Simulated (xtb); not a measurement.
# GFN2-xTB run of C8H4Al− ([Al(CCH)4]-)

Aim: a structure relaxation of C8H4Al− ([Al(CCH)4]-). 

The results are computed with xtb 6.7.1.

1 further run of the same task is left out (set aside as unsound or not needed).

**1. The structure to begin with**

C8H4Al− has 13 atoms, charge -1, and is taken as a singlet. As SMILES, `C#[C][Al-]([C]#C)([C]#C)[C]#C`. All atoms were displaced at random from a relaxed shape. The run starts from this shape.

Bond lengths: Al1–C2 1.998 Å, C2–C3 1.318 Å, Al1–C5 1.910 Å, C5–C6 1.273 Å, Al1–C8 1.951 Å, C8–C9 1.259 Å, Al1–C11 2.011 Å, C11–C12 1.099 Å, C3–H4 1.022 Å, C6–H7 1.013 Å, C9–H10 1.017 Å, C12–H13 0.996 Å. Some angles: Al1–C2–C3 175.4°, C2–Al1–C5 109.3°, C2–Al1–C8 112.2°, C2–Al1–C11 106.7°, C5–Al1–C8 111.5°, C5–Al1–C11 108.8°, C8–Al1–C11 108.1°, Al1–C5–C6 174.4°, Al1–C8–C9 176.8°, Al1–C11–C12 174.6°.

**2. A geometry optimisation at GFN2-xTB**

xtb.inp

```
$chrg -1
$spin 0
$opt
   hessian=old
$end
```

mol.xyz

```xyz
13

Al     0.00013     0.00228    -0.04874
C     -0.02962    -0.09998     1.94684
C     -0.01229    -0.06839     3.26458
H     -0.11636    -0.02784     4.28042
C      1.80948    -0.06606    -0.65735
C      3.01994     0.01091    -1.04430
H      3.97478    -0.02659    -1.38006
C     -0.92226     1.58493    -0.72093
C     -1.54302     2.61580    -1.09072
H     -2.01457     3.46930    -1.38032
C     -0.97314    -1.62247    -0.72447
C     -1.43109    -2.56795    -1.04864
H     -1.94604    -3.35524    -1.37474
```

Started as:

```sh
xtb mol.xyz --opt normal --gfn 2 -I xtb.inp | tee mol.out
```

The program printed:

```text
* xtb version 6.7.1
[...]
          :  # basis functions                  46          :
[...]
          :  # electrons                        40          :
[...]
          :  Hamiltonian                  GFN2-xTB          :
[...]
          :  net charge                         -1          :
          :  unpaired electrons                  0          :
[...]
   *** convergence criteria satisfied after 15 iterations ***
[...]
   *** GEOMETRY OPTIMIZATION CONVERGED AFTER 17 ITERATIONS ***
[...]
   *** convergence criteria satisfied after 3 iterations ***
[...]
         ::                     SUMMARY                     ::
         :::::::::::::::::::::::::::::::::::::::::::::::::::::
         :: total energy             -20.150617523864 Eh    ::
         :: gradient norm              0.000758771539 Eh/a0 ::
         :: HOMO-LUMO gap              5.248208876277 eV    ::
         ::.................................................::
         :: SCC energy               -20.689856218931 Eh    ::
         :: -> isotropic ES            0.117136921023 Eh    ::
         :: -> anisotropic ES          0.026151793099 Eh    ::
         :: -> anisotropic XC          0.033825005033 Eh    ::
         :: -> dispersion             -0.009779203091 Eh    ::
         :: repulsion energy           0.539238695067 Eh    ::
         :: add. restraining           0.000000000000 Eh    ::
         :: total charge              -1.000000000000 e     ::
         :::::::::::::::::::::::::::::::::::::::::::::::::::::
[...]
        20        2.0000           -0.2239584              -6.0942 (HOMO)
        21                         -0.0310903              -0.8460 (LUMO)
[...]
     #   Z          covCN         q      C6AA      α(0)
     1  13 Al       3.348     0.185    97.550    20.126
     2   6 C        1.817    -0.149    35.424     9.617
     3   6 C        1.909    -0.130    34.770     9.523
     4   1 H        0.927    -0.017     3.363     2.868
     5   6 C        1.817    -0.149    35.429     9.617
     6   6 C        1.909    -0.131    34.772     9.523
     7   1 H        0.927    -0.017     3.365     2.869
     8   6 C        1.817    -0.149    35.422     9.617
     9   6 C        1.909    -0.130    34.769     9.523
    10   1 H        0.927    -0.017     3.365     2.868
    11   6 C        1.817    -0.149    35.420     9.616
    12   6 C        1.909    -0.130    34.771     9.523
    13   1 H        0.927    -0.017     3.362     2.867
[...]
     #   Z sym  total        # sym  WBO       # sym  WBO       # sym  WBO
 ---------------------------------------------------------------------------
     1  13 Al   3.900 --    11 C    0.841     8 C    0.841     2 C    0.841
                             5 C    0.841    12 C    0.115     9 C    0.115
                             3 C    0.115     6 C    0.115
     2   6 C    3.804 --     3 C    2.874     1 Al   0.841
     3   6 C    3.970 --     2 C    2.874     4 H    0.966     1 Al   0.115
     4   1 H    0.999 --     3 C    0.966
     5   6 C    3.804 --     6 C    2.874     1 Al   0.841
     6   6 C    3.970 --     5 C    2.874     7 H    0.966     1 Al   0.115
     7   1 H    0.999 --     6 C    0.966
     8   6 C    3.804 --     9 C    2.874     1 Al   0.841
     9   6 C    3.970 --     8 C    2.874    10 H    0.966     1 Al   0.115
    10   1 H    0.999 --     9 C    0.966
    11   6 C    3.804 --    12 C    2.874     1 Al   0.841
[...]
molecular dipole:
                 x           y           z       tot (Debye)
 q only:        0.025       0.021      -0.002
   full:        0.030       0.020       0.002       0.091
molecular quadrupole (traceless):
[...]
          | TOTAL ENERGY              -20.150617523864 Eh   |
          | GRADIENT NORM               0.000758771539 Eh/α |
          | HOMO-LUMO GAP               5.248208876277 eV   |
           -------------------------------------------------
[...]
```

Standard error:

```text
normal termination of xtb
```

Run time: 0.25 s. Hardware: 1 thread of Intel Xeon at 2.70GHz, shared host.

Step by step:

```csv
step,energy from the first frame kept (eV)
0,0.0000
1,-1.7667
2,-1.8344
3,-1.8430
4,-1.8494
5,-1.8463
6,-1.8589
7,-1.8599
8,-1.8635
9,-1.8654
10,-1.8672
11,-1.8678
12,-1.8681
13,-1.8685
14,-1.8688
15,-1.8688
16,-1.8689
```

After the run. Bond lengths: Al1–C2 1.997 Å, C2–C3 1.210 Å, Al1–C5 1.997 Å, C5–C6 1.210 Å, Al1–C8 1.997 Å, C8–C9 1.210 Å, Al1–C11 1.997 Å, C11–C12 1.211 Å, C3–H4 1.060 Å, C6–H7 1.060 Å, C9–H10 1.060 Å, C12–H13 1.060 Å. Some angles: Al1–C2–C3 179.8°, C2–Al1–C5 109.6°, C2–Al1–C8 109.4°, C2–Al1–C11 109.3°, C5–Al1–C8 109.3°, C5–Al1–C11 109.4°, C8–Al1–C11 109.8°, Al1–C5–C6 179.5°, Al1–C8–C9 179.4°, Al1–C11–C12 179.1°.

**3. Outcome**

Level: GFN2-xTB.

| quantity | value |
| --- | --- |
| total energy at the end | -20.15062 Eh |
| HOMO energy | -6.09 eV |
| LUMO energy | -0.85 eV |
| HOMO–LUMO gap | 5.25 eV |
| dispersion energy | -25.68 kJ/mol |
| mean polarisability (D4 model) | 108.2 bohr³ |

What this shows: At the final geometry: Bond lengths: Al1–C2 1.997 Å, C2–C3 1.210 Å, Al1–C5 1.997 Å, C5–C6 1.210 Å, Al1–C8 1.997 Å, C8–C9 1.210 Å, Al1–C11 1.997 Å, C11–C12 1.211 Å, C3–H4 1.060 Å, C6–H7 1.060 Å, C9–H10 1.060 Å, C12–H13 1.060 Å. Some angles: Al1–C2–C3 179.8°, C2–Al1–C5 109.6°, C2–Al1–C8 109.4°, C2–Al1–C11 109.3°, C5–Al1–C8 109.3°, C5–Al1–C11 109.4°, C8–Al1–C11 109.8°, Al1–C5–C6 179.5°, Al1–C8–C9 179.4°, Al1–C11–C12 179.1°. The optimisation took 17 steps and changed the energy by -1.869 eV.
